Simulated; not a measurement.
**interstitial H in Mg: molecular dynamics**

The plan is to see whether the interstitial stays in its void or moves on. The start is relaxed first. Runs: 130 steps of 0.75 fs under a Langevin thermostat at 1200 K; 150 steps of 0.5 fs under a Langevin thermostat at 1680 K. The host cell (hcp) has 12 atoms; the extra atom is the last.

Method: DFT PBE, plane waves, PAW, scalar-relativistic, no spin polarisation.

### 1 The starting structure

The cell holds 13 atoms (HMg12): a = 6.420 Å, b = 9.630 Å, c = 5.213 Å, α = 90.00°, β = 90.00°, γ = 120.00°.

Structure file:

```xyz
13
Lattice="6.4200 0.0000 0.0000 -4.8150 8.3398 0.0000 0.0000 0.0000 5.2130" Properties=species:S:1:pos:R:3 pbc="T T T"
Mg    0.0000    0.0000    0.0000
Mg    0.0000    1.8533    2.6065
Mg   -1.6050    2.7799    0.0000
Mg   -1.6050    4.6332    2.6065
Mg   -3.2100    5.5599    0.0000
Mg   -3.2100    7.4132    2.6065
Mg    3.2100    0.0000    0.0000
Mg    3.2100    1.8533    2.6065
Mg    1.6050    2.7799    0.0000
Mg    1.6050    4.6332    2.6065
Mg    0.0000    5.5599    0.0000
Mg    0.0000    7.4132    2.6065
H    -1.6246    6.5266    3.9136
```

### 2 Relaxing the start

File input.yaml:

```yaml
accuracy: low
crystal:
  lattice:
    - [6.42, 0.0, 0.0]
    - [-4.815, 8.339825, 0.0]
    - [0.0, 0.0, 5.21304]
  atoms:
    - { symbol: Mg, position: [0.0, 0.0, 0.0] }
    - { symbol: Mg, position: [0.1666667, 0.2222222, 0.5] }
    - { symbol: Mg, position: [0.0, 0.3333333, 0.0] }
    - { symbol: Mg, position: [0.1666667, 0.5555556, 0.5] }
    - { symbol: Mg, position: [0.0, 0.6666667, 0.0] }
    - { symbol: Mg, position: [0.1666667, 0.8888889, 0.5] }
    - { symbol: Mg, position: [0.5, 0.0, 0.0] }
    - { symbol: Mg, position: [0.6666667, 0.2222222, 0.5] }
    - { symbol: Mg, position: [0.5, 0.3333333, 0.0] }
    - { symbol: Mg, position: [0.6666667, 0.5555556, 0.5] }
    - { symbol: Mg, position: [0.5, 0.6666667, 0.0] }
    - { symbol: Mg, position: [0.6666667, 0.8888889, 0.5] }
    - { symbol: H, position: [0.3338824, 0.7825849, 0.7507334] }
basis:
  ecutwfc: 420.0
kpoints:
  mp_grid: { grid: [2, 2, 2] }
hamiltonian:
  xc: pbe
scf:
  occupations: { method: fermi_dirac, width: 0.15 }
  lower_state_search: "off"
relax:
  f_tol: 0.08
  max_steps: 25
  adjacent_minimum: "off"
```

Run with:

```
> dft run input.yaml --threads 1 --pin off --max-ram 3072MiB --backend cpu --events-out ev --progress --plain --runs-dir out
```

The program printed:

```text
Warning: RAYON_NUM_THREADS=1 ignored (pool sized by the plan → 1); use --threads N
band count auto-derived: 76 (N_el = 121.0; filled up to band 61; 74 by the electrons, moments and atoms)
Engine: dft, aarch64-unknown-linux-gnu
Pseudopotentials: kind: paw
Pseudopotential: Mg, paw, valence charge 10, recommended cutoff 420 eV (normal), Mg.paw
Pseudopotential: H, paw, valence charge 1, recommended cutoff 420 eV (normal), H.paw
Functional definition: PBE
  parameter kappa = 0.804
  parameter beta = 0.06672455060314922
  exchange = pbe_x(kappa = kappa, mu = beta*pi^2/3)
  correlation = pbe_c(beta = beta)
Crystal: 13 atoms, lattice volume = 279.115 Å³
Basis set: ecut = 420 eV, 5487 PW (Γ), exchange–correlation on 90×144×72 points (8 copies of the dense FFT grid, shifted against one another)
Bands: 76, of which v1, the nominal top of the filled ones, is band 61 counted from 1 (60 counted from 0)
Symmetry: 1 space group operations
Space group: P1 (ITA 1), of the structure as read, at distance tolerance 6.5e-5 Å
k-points: 8
Non-local potential: Mg, projectors of the file, l = 0: 3, l = 1: 2, l = 2: 1
Non-local potential: H, projectors of the file, l = 0: 2, l = 1: 1
PAW form: soft (Blöchl's): semilocal exchange-correlation on the pseudo side does not see the compensation charge
PAW one-centre angular grid: Mg, 110 points (default); XC on 64 Gauss nodes
PAW one-centre angular grid: H, 110 points (default); XC on 64 Gauss nodes
Initial density: superposition of atomic densities (neutral atoms: chi_scale 0, normalization atom), corrected by the library's trained network
Initial wavefunctions: pseudopotential atomic-orbital guess
Functional: x = pbe(κ = 0.804, μ = 0.2195149727645171), c = pbe(β = 0.06672455060314922)
SCF iter   1: F=—  HF=-23101.229841 eV  |F-HF|=—  |Δ(HF+E_count)|=         —  Δρ=1.72e-3  dr2=2.86e-2  ethr=1.77e-3  ⟨swp⟩=11.9  Hψ=3184  notcnv=0  defer=2
preconditioner: auto → Kerker (q_TF=auto, 2.374 Å⁻¹)  [metal: Δε(μ)=0.088 eV  Ē_g=5.495 eV  σ=0.150 eV  W_gap=0.15  n_scr=64 (ndim 8)  ℏωp=11.1 eV  f_vac=0.000  D(μ)=5.28/eV (n_scr^D=30)]
SCF iter   2: F=—  HF=-23101.226649 eV  |F-HF|=—  |Δ(HF+E_count)|=   3.19e-3  Δρ=1.19e-3  dr2=1.40e-2  ethr=2.37e-5  ⟨swp⟩=1.0  Hψ=704  notcnv=0  defer=2
SCF iter   3: F=—  HF=-23101.223179 eV  |F-HF|=—  |Δ(HF+E_count)|=   3.47e-3  Δρ=2.10e-4  dr2=4.97e-4  ethr=1.16e-5  ⟨swp⟩=2.0  Hψ=690  notcnv=0  defer=2
SCF iter   4: F=—  HF=-23101.223036 eV  |F-HF|=—  |Δ(HF+E_count)|=   1.43e-4  Δρ=7.26e-5  dr2=5.67e-5  ethr=4.11e-7  ⟨swp⟩=2.0  Hψ=681  notcnv=0  defer=2
iter 5 did not close the SCF: its close was put off for the readings that it lacked (scf_convergence_deferred on its scf_iter line)
SCF iter   5: F=-23101.223023 eV  HF=-23101.223026 eV  |F-HF|=2.38e-6  |Δ(HF+E_count)|=   9.83e-6  Δρ=1.94e-5  dr2=3.14e-6  ethr=4.69e-8  ⟨swp⟩=2.0  Hψ=689  notcnv=0  defer=2
SCF iter   6: F=-23101.223025 eV  HF=-23101.223025 eV  |F-HF|=1.63e-7  |Δ(HF+E_count)|=   8.75e-7  Δρ=5.96e-6  dr2=2.33e-7  ethr=2.59e-9  ⟨swp⟩=1.0  Hψ=1704  notcnv=0
SCF 1 converged in 6 iterations: F = -23101.223025 eV  dr2 = 2.33e-7
relax step   1: F+E_penalty+E_count = -23101.22302469 eV  Δ(F+E_penalty+E_count) = +0.000e0 eV  max|allowed force component| = 1.523e-1 eV/Å  Δτ_max = 0.0000 Å  (6 SCF iters, dr2 threshold 1.00e-4 eV, accepted)
Initial density: handed on by an earlier stage of this run
Initial wavefunctions: those handed on with the density
iter 1 solved again at ethr=2.17e-5 eV; its pass at ethr=3.10e-3 eV (dr2=2.63e-2 eV) is discarded
SCF iter   1: F=—  HF=-23101.218222 eV  |F-HF|=—  |Δ(HF+E_count)|=         —  Δρ=1.49e-3  dr2=2.65e-2  ethr=2.17e-5  ⟨swp⟩=1.8  Hψ=2126  notcnv=0  defer=3
preconditioner: auto → Kerker (q_TF=auto, 2.374 Å⁻¹)  [metal: Δε(μ)=0.106 eV  Ē_g=5.497 eV  σ=0.150 eV  W_gap=0.17  n_scr=64 (ndim 8)  ℏωp=11.1 eV  f_vac=0.000  D(μ)=5.17/eV (n_scr^D=30)]
SCF iter   2: F=—  HF=-23101.214792 eV  |F-HF|=—  |Δ(HF+E_count)|=   3.43e-3  Δρ=9.81e-4  dr2=1.22e-2  ethr=2.17e-5  ⟨swp⟩=1.0  Hψ=604  notcnv=0  defer=3
SCF iter   3: F=—  HF=-23101.212172 eV  |F-HF|=—  |Δ(HF+E_count)|=   2.62e-3  Δρ=1.29e-4  dr2=8.28e-5  ethr=1.01e-5  ⟨swp⟩=2.0  Hψ=689  notcnv=0  defer=3
SCF iter   4: F=—  HF=-23101.212133 eV  |F-HF|=—  |Δ(HF+E_count)|=   3.83e-5  Δρ=3.27e-5  dr2=8.57e-6  ethr=6.84e-8  ⟨swp⟩=2.0  Hψ=734  notcnv=0  defer=3
SCF iter   5: F=—  HF=-23101.212131 eV  |F-HF|=—  |Δ(HF+E_count)|=   1.70e-6  Δρ=9.81e-6  dr2=7.10e-7  ethr=7.09e-9  ⟨swp⟩=2.1  Hψ=844  notcnv=0  defer=3
SCF iter   6: F=-23101.212131 eV  HF=-23101.212131 eV  |F-HF|=3.42e-8  |Δ(HF+E_count)|=   2.21e-7  Δρ=2.84e-6  dr2=4.52e-8  ethr=8.26e-11  ⟨swp⟩=4.1  Hψ=1873  notcnv=0
SCF 2 converged in 6 iterations: F = -23101.212131 eV  dr2 = 4.52e-8
relax step   2: F+E_penalty+E_count = -23101.21213122 eV  Δ(F+E_penalty+E_count) = +1.089e-2 eV  max|allowed force component| = 2.102e-1 eV/Å  Δτ_max = 0.0890 Å  (6 SCF iters, rejected (line search))
SCF iter   1: F=—  HF=-23101.241381 eV  |F-HF|=—  |Δ(HF+E_count)|=         —  Δρ=8.78e-4  dr2=9.60e-3  ethr=7.03e-5  ⟨swp⟩=6.0  Hψ=1361  notcnv=0
preconditioner: auto → Kerker (q_TF=auto, 2.374 Å⁻¹)  [metal: Δε(μ)=0.082 eV  Ē_g=5.494 eV  σ=0.150 eV  W_gap=0.14  n_scr=64 (ndim 8)  ℏωp=11.1 eV  f_vac=0.000  D(μ)=5.25/eV (n_scr^D=30)]
SCF iter   2: F=—  HF=-23101.240276 eV  |F-HF|=—  |Δ(HF+E_count)|=   1.11e-3  Δρ=5.67e-4  dr2=4.26e-3  ethr=7.93e-6  ⟨swp⟩=1.0  Hψ=704  notcnv=0
SCF iter   3: F=—  HF=-23101.239400 eV  |F-HF|=—  |Δ(HF+E_count)|=   8.76e-4  Δρ=7.93e-5  dr2=5.31e-5  ethr=3.52e-6  ⟨swp⟩=2.0  Hψ=685  notcnv=0
SCF iter   4: F=—  HF=-23101.239449 eV  |F-HF|=—  |Δ(HF+E_count)|=   4.94e-5  Δρ=2.73e-5  dr2=5.47e-6  ethr=4.39e-8  ⟨swp⟩=2.0  Hψ=738  notcnv=0
SCF iter   5: F=—  HF=-23101.239448 eV  |F-HF|=—  |Δ(HF+E_count)|=   1.13e-6  Δρ=6.93e-6  dr2=4.04e-7  ethr=4.52e-9  ⟨swp⟩=2.0  Hψ=674  notcnv=0
SCF iter   6: F=-23101.239448 eV  HF=-23101.239448 eV  |F-HF|=2.10e-8  |Δ(HF+E_count)|=   9.34e-8  Δρ=2.04e-6  dr2=2.38e-8  ethr=8.26e-11  ⟨swp⟩=4.0  Hψ=1729  notcnv=0
SCF 3 converged in 6 iterations: F = -23101.239448 eV  dr2 = 2.38e-8
relax step   3: F+E_penalty+E_count = -23101.23944800 eV  Δ(F+E_penalty+E_count) = -1.642e-2 eV  max|allowed force component| = 2.927e-2 eV/Å  Δτ_max = 0.0396 Å  (6 SCF iters, accepted)
SCF converged after 6 iterations
Free energy (F): -23101.239448 eV
Harris-Foulkes:  -23101.239448 eV  (|F-HF|=2.10e-8)
Internal energy: -23100.850750 eV  (E = F + TS)
E sigma→0 (E₀):  -23101.045099 eV
Entropy (-TS):   -0.388698 eV (-29.900 meV/atom)
Fermi energy:    5.475277 eV
--- Per-component energies (eV) ---
  E_band       = -4296.610295
  E_kinetic    = 911.447904
  E_local      = -19480.891638  (includes V_loc(G=0)·N_el)
  E_nonlocal   = 1150.561962
  E_hartree    = 6957.804827
  E_xc         = -349.843268
  E_vxc        = -451.368880  (∫ρ·V_xc dr)
  E_paw        = -3511.733412  (= ΣΔE_a)
  E_vpaw       = -341.965523  (= ΣTr[D̂ρ^β])
  E_aug_tail   = -0.001104  (compensation charges beyond the density's cutoff)
  E_ewald      = -8778.196022
  E_smearing   = -0.388698  (= −TS)
  E_closure    = -0.000000  (closes the sum)
  Σ components = -23101.239448   (vs F -23101.239448, Δ=0.00e0)
--- Forces (eV/Å), atoms counted from 1 ---
  atom   1  Mg    -0.01485122     0.02773855     0.01996156
  atom   2  Mg     0.00697910     0.00727234    -0.02926521
  atom   3  Mg     0.00223053    -0.00753999    -0.01829111
  atom   4  Mg    -0.00565860     0.00137992     0.02658901
  atom   5  Mg    -0.00201435    -0.00916680    -0.01151394
  atom   6  Mg    -0.00716370    -0.00193952     0.00073186
  atom   7  Mg     0.00544203     0.00595269    -0.02094550
  atom   8  Mg    -0.00079560     0.01000467     0.01731066
  atom   9  Mg    -0.00827136    -0.00534251     0.02854276
  atom  10  Mg     0.01305809    -0.02784525    -0.01851988
  atom  11  Mg    -0.00013381     0.00580585    -0.00566278
  atom  12  Mg     0.00265261     0.01007410     0.01171609
  atom  13  H      0.00852672    -0.01639478    -0.00065364
  max |Σ_I F_I| component: 7.45e-7 eV/Å
--- Relaxed structure (3 steps of the walk, 2 accepted, 0 SCFs on fresh bases) ---
  F+E_penalty+E_count = -23101.23944800 eV   max|allowed force component| = 2.927e-2 eV/Å
  atoms:
    - { symbol: Mg, position: [0.00033750163034623596, 0.0014451931514121285, 0.00033114437206504274] }
    - { symbol: Mg, position: [0.1673345983539972, 0.222439251183724, 0.4958066731109177] }
    - { symbol: Mg, position: [-0.00031796691207303107, 0.3329612570790278, -0.0012036788525506717] }
    - { symbol: Mg, position: [0.1665126932475247, 0.5560666621220219, 0.4975181021903029] }
    - { symbol: Mg, position: [0.0019957682677126387, 0.6663172004218637, 0.005383898494658018] }
    - { symbol: Mg, position: [0.1684419370112235, 0.887975555034836, 0.49319340771553166] }
    - { symbol: Mg, position: [0.4999164426779228, -0.000687193210280016, 0.0024335607535471543] }
    - { symbol: Mg, position: [0.6672493995772921, 0.22290259499967371, 0.5010071384318165] }
    - { symbol: Mg, position: [0.4993139063354963, 0.333258041874609, 0.0040675963991619974] }
    - { symbol: Mg, position: [0.6661639978929765, 0.554210311979209, 0.49984584180886504] }
    - { symbol: Mg, position: [0.4986104252573062, 0.6676146194970941, 0.006972607782295143] }
    - { symbol: Mg, position: [0.6645212468402738, 0.8893453416742514, 0.4945948963910266] }
    - { symbol: H, position: [0.3338026498200005, 0.7820694641925571, 0.7507822114023621] }
```

Wall time 19 s (1 thread of Arm Neoverse V1, shared host); peak memory 0.49 GiB.

Relaxation path:

| step | energy from step 1 (eV/cell) | largest force component (eV/Å) |
| --- | --- | --- |
| 1 | 0.0000 | 0.1523 |
| 2x | 0.0109 | 0.2102 |
| 3 | -0.0164 | 0.0293 |

Step 1 is the start. 1 step was tried and not accepted (marked x).

The largest move, 0.04 Å, is shared by several atoms, Mg6 among them.

### 3 Run 1

130 steps of 0.75 fs under a Langevin thermostat at 1200 K, from the relaxed start.

File input.yaml:

```yaml
accuracy: low
crystal:
  lattice:
    - [6.42, 0.0, 0.0]
    - [-4.815, 8.339825, 0.0]
    - [0.0, 0.0, 5.21304]
  atoms:
    - { symbol: Mg, position: [0.0003375, 0.00144519, 0.00033114] }
    - { symbol: Mg, position: [0.1673346, 0.22243925, 0.49580667] }
    - { symbol: Mg, position: [-0.00031797, 0.33296126, -0.00120368] }
    - { symbol: Mg, position: [0.16651269, 0.55606666, 0.4975181] }
    - { symbol: Mg, position: [0.00199577, 0.6663172, 0.0053839] }
    - { symbol: Mg, position: [0.16844194, 0.88797556, 0.49319341] }
    - { symbol: Mg, position: [0.49991644, -0.00068719, 0.00243356] }
    - { symbol: Mg, position: [0.6672494, 0.22290259, 0.50100714] }
    - { symbol: Mg, position: [0.49931391, 0.33325804, 0.0040676] }
    - { symbol: Mg, position: [0.666164, 0.55421031, 0.49984584] }
    - { symbol: Mg, position: [0.49861043, 0.66761462, 0.00697261] }
    - { symbol: Mg, position: [0.66452125, 0.88934534, 0.4945949] }
    - { symbol: H, position: [0.33380265, 0.78206946, 0.75078221] }
basis:
  ecutwfc: 420.0
kpoints:
  mp_grid: { grid: [2, 2, 2] }
hamiltonian:
  xc: pbe
scf:
  occupations: { method: fermi_dirac, width: 0.15 }
  lower_state_search: "off"
md:
  timestep: 0.75
  n_steps: 130
  ensemble: nvt_langevin
  temperature: 1200.0
  initial_velocities: maxwell_boltzmann
  seed: 469588
  friction: 0.005
```

Run with:

```
> dft run input.yaml --threads 1 --pin off --max-ram 3072MiB --backend cpu --events-out ev --progress --plain --runs-dir out
```

The program printed, cut to the lines that bear on the results:

```text
Warning: md: disabling space-group detection — thermal motion breaks the input geometry's symmetry, so no spatial operation reduces the k-mesh or symmetrises the density; time reversal is kept, so that k and −k are solved as one point where they differ and the mesh holds both, and exact [...]
Warning: RAYON_NUM_THREADS=1 ignored (pool sized by the plan → 1); use --threads N
band count auto-derived: 76 (N_el = 121.0; filled up to band 61; 74 by the electrons, moments and atoms)
[...]
Pseudopotentials: kind: paw
Pseudopotential: Mg, paw, valence charge 10, recommended cutoff 420 eV (normal), Mg.paw
[...]
md step    10: t =     7.50 fs  T =  1054.5 K  F+E_penalty+E_count = -23101.09061098 eV  E_kin = 1.772038 eV  (6 SCF iters)
[...]
md step    20: t =    15.00 fs  T =   852.8 K  F+E_penalty+E_count = -23100.70434111 eV  E_kin = 1.433007 eV  (5 SCF iters)
[...]
md step    30: t =    22.50 fs  T =   685.1 K  F+E_penalty+E_count = -23100.33886206 eV  E_kin = 1.151165 eV  (6 SCF iters)
[...]
md step    39: t =    29.25 fs  T =   541.9 K  F+E_penalty+E_count = -23100.03881094 eV  E_kin = 0.910623 eV  (4 SCF iters)
md step    40: t =    30.00 fs  T =   514.0 K  F+E_penalty+E_count = -23100.00790432 eV  E_kin = 0.863731 eV  (6 SCF iters)
```

(Part 1 of 3 ends here.)
